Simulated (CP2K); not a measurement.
# GFN1-xTB run of C2H6Cl2Si (dichlorodimethylsilane)

What is the energy change on altering one bond length of C2H6Cl2Si (dichlorodimethylsilane) at GFN1-xTB? 

Program for the calculation: CP2K 2026.2.

3 further runs of the same task are left out: 1 that didn't finish, 2 set aside as unsound or not needed.

### 1 The structure to begin with

C2H6Cl2Si: 11 atoms, total charge 0, spin state singlet. As SMILES, `C[Si](C)(Cl)Cl`. Geometry: relaxed at PBE0-D4/def2-TZVP.

Bond lengths: C1–Si2 1.851 Å, Si2–C3 1.851 Å, Si2–Cl4 2.058 Å, Si2–Cl5 2.058 Å, C1–H6 1.093 Å, C1–H7 1.091 Å, C1–H8 1.093 Å, C3–H9 1.093 Å, C3–H10 1.091 Å, C3–H11 1.093 Å. Some angles: C1–Si2–C3 114.5°, C1–Si2–Cl4 108.6°, C1–Si2–Cl5 108.6°, C3–Si2–Cl4 108.6°, C3–Si2–Cl5 108.6°, Cl4–Si2–Cl5 107.7°, Si2–C1–H6 110.3°, Si2–C1–H7 110.5°, Si2–C1–H8 110.3°, Si2–C3–H9 110.3°.

### 2 The energy at GFN1-xTB

gas.inp reads:

```
&GLOBAL
    PROJECT_NAME gas
    RUN_TYPE ENERGY
    PRINT_LEVEL MEDIUM
&END GLOBAL

&FORCE_EVAL
    METHOD Quickstep
    &DFT
        ! Quickstep
        &QS
            METHOD XTB
            EPS_DEFAULT 1.0E-10
            &XTB
                GFN_TYPE 1
                CHECK_ATOMIC_CHARGES F
            &END XTB
        &END QS
        ! isolated system
        &POISSON
            PERIODIC NONE
            POISSON_SOLVER ANALYTIC
        &END POISSON
        ! SCF settings
        &SCF
            SCF_GUESS ATOMIC
            EPS_SCF 1.0E-06
            MAX_SCF 100
            &DIAGONALIZATION
                ALGORITHM STANDARD
            &END DIAGONALIZATION
            &MIXING
                METHOD DIRECT_P_MIXING
                ALPHA 0.4
            &END MIXING
        &END SCF
        &PRINT
            &MOMENTS
                PERIODIC F
                REFERENCE COM
                MAX_MOMENT 1
            &END MOMENTS
            &MO ON
                ENERGIES T
                OCCUPATION_NUMBERS T
                NDIGITS 6
                &EACH
                    QS_SCF 0
                &END EACH
                ADD_LAST NUMERIC
            &END MO
            &HIRSHFELD OFF
            &END HIRSHFELD
        &END PRINT
    &END DFT
    &SUBSYS
        ! vacuum box
        &CELL
            ABC 20.5 20.1 20
            PERIODIC NONE
        &END CELL
        &COORD
            C     -1.474780     0.260330     0.569630
            Si     0.049440     0.400780    -0.470390
            C      1.413930    -0.753620     0.009340
            Cl    -0.457830     0.039560    -2.432040
            Cl     0.750400     2.332220    -0.351670
            H     -1.240880     0.476080     1.614990
            H     -2.234960     0.966850     0.231850
            H     -1.886320    -0.749770     0.503510
            H      1.724400    -0.565080     1.039920
            H      2.278000    -0.616910    -0.643230
            H      1.078600    -1.790430    -0.071900
        &END COORD
        &TOPOLOGY
            &CENTER_COORDINATES
            &END CENTER_COORDINATES
        &END TOPOLOGY
    &END SUBSYS
&END FORCE_EVAL
```

Launch:

```console
$ OMP_NUM_THREADS=1 cp2k.psmp -i gas.inp > gas.out 2>&1
```

The program printed (excerpt; [...] marks lines left out):

```text
CP2K| version string:                                       CP2K version 2026.2
[...]
 GLOBAL| Method name                                                        CP2K
[...]
 GLOBAL| Run type                                                         ENERGY
[...]
                             - Atoms:                                         11
[...]
                             - Spherical basis functions:                     47
[...]
 Number of electrons:                                                         32
[...]
     1 P_Mix/Diag. 0.40E+00    0.0     0.13804597       -17.9580304745 -1.80E+01
[...]
    10 DIIS/Diag.  0.60E-06    0.0     0.00000050       -17.9622034078 -1.03E-11
  *** SCF run converged in    10 steps ***
[...]
 TB_DIPOLE| Moment [Debye]         -0.12550302      -1.01739649       1.19403222
 TB_DIPOLE| Derivative [a.u.]       0.00000000       0.00000000       0.00000000
[...]
 ENERGY| Total FORCE_EVAL ( QS ) energy [hartree]            -17.962203407783434
[...]
```

It took 0.35 s on 1 thread of Arm Neoverse V1, shared host.

### 3 The distorted shape

gas.inp reads:

```
&GLOBAL
  PROJECT gas
  RUN_TYPE ENERGY
  PRINT_LEVEL MEDIUM
&END GLOBAL

&FORCE_EVAL
  METHOD QUICKSTEP
  &DFT
    &QS
      METHOD XTB
      EPS_DEFAULT 1.0E-10
      &XTB
        GFN_TYPE 1
        CHECK_ATOMIC_CHARGES F
      &END XTB
    &END QS
    &POISSON
      PERIODIC NONE
      POISSON_SOLVER ANALYTIC
    &END POISSON
    ! self-consistent field
    &SCF
      SCF_GUESS ATOMIC
      EPS_SCF 1.0E-06
      MAX_SCF 100
      &DIAGONALIZATION
        ALGORITHM STANDARD
      &END DIAGONALIZATION
      &MIXING
        METHOD DIRECT_P_MIXING
        ALPHA 0.4
      &END MIXING
    &END SCF
    ! extra output
    &PRINT
      &MOMENTS
        PERIODIC F
        REFERENCE COM
        MAX_MOMENT 1
      &END MOMENTS
      &MO ON
        ENERGIES T
        OCCUPATION_NUMBERS T
        NDIGITS 6
        &EACH
          QS_SCF 0
        &END EACH
        ADD_LAST NUMERIC
      &END MO
      &HIRSHFELD OFF
      &END HIRSHFELD
    &END PRINT
  &END DFT
  &SUBSYS
    ! box in angstrom
    &CELL
      ABC 20.5 21.1 20
      PERIODIC NONE
    &END CELL
    &COORD
      C     -1.825262    -0.705394     0.510270
      Si    -0.301042    -0.564944    -0.529750
      C      1.063448    -1.719344    -0.050020
      Cl    -0.808312    -0.926164    -2.491400
      Cl     0.750400     2.332220    -0.351670
      H     -1.591362    -0.489644     1.555630
      H     -2.585442     0.001126     0.172490
      H     -2.236802    -1.715494     0.444150
      H      1.373918    -1.530804     0.980560
      H      1.927518    -1.582634    -0.702590
      H      0.728118    -2.756154    -0.131260
    &END COORD
    &TOPOLOGY
      &CENTER_COORDINATES
      &END CENTER_COORDINATES
    &END TOPOLOGY
  &END SUBSYS
&END FORCE_EVAL
```

Launch:

```console
$ OMP_NUM_THREADS=1 cp2k.psmp -i gas.inp > gas.out 2>&1
```

The program printed (excerpt; [...] marks lines left out):

```text
CP2K| version string:                                       CP2K version 2026.2
[...]
 GLOBAL| Method name                                                        CP2K
[...]
 GLOBAL| Run type                                                         ENERGY
[...]
                             - Atoms:                                         11
[...]
                             - Spherical basis functions:                     47
[...]
 Number of electrons:                                                         32
[...]
     1 P_Mix/Diag. 0.40E+00    0.0     1.04924936       -17.8163140090 -1.78E+01
[...]
    13 DIIS/Diag.  0.26E-06    0.0     0.00000059       -17.8556885559 -2.88E-12
  *** SCF run converged in    13 steps ***
[...]
 TB_DIPOLE| Moment [Debye]         -2.67301807      -7.93403656       0.57644012
 TB_DIPOLE| Derivative [a.u.]       0.00000000       0.00000000       0.00000000
[...]
 ENERGY| Total FORCE_EVAL ( QS ) energy [hartree]            -17.855688555934410
[...]
```

It took 0.39 s on 1 thread of Arm Neoverse V1, shared host.

### 4 Summary of results

At GFN1-xTB:

```
                                                           quantity          value
                                          first shape: total energy   -17.96220 Eh
             first shape: dipole moment (from atomic charges alone)         1.57 D
                                           first shape: HOMO energy      -11.78 eV
                                     first shape: dispersion energy  -12.92 kJ/mol
                                      distorted shape: total energy   -17.85569 Eh
         distorted shape: dipole moment (from atomic charges alone)         8.39 D
                                       distorted shape: HOMO energy      -11.38 eV
                                 distorted shape: dispersion energy  -12.65 kJ/mol
energy change with the Si2–Cl5 bond stretched from 2.058 to 3.087 Å       2.898 eV
```

In words: With the Si2–Cl5 bond stretched from 2.058 to 3.087 Å the energy rises by 2.90 eV (280 kJ/mol). The first shape isn't relaxed at this level, so the change isn't measured from a minimum. A restricted reference can't describe the breaking bond well at this length. The dipole (first shape) comes from point charges on the atoms alone, without atomic dipoles, so it is partial. The dipole (distorted shape) comes from point charges on the atoms alone, without atomic dipoles, so it is partial.
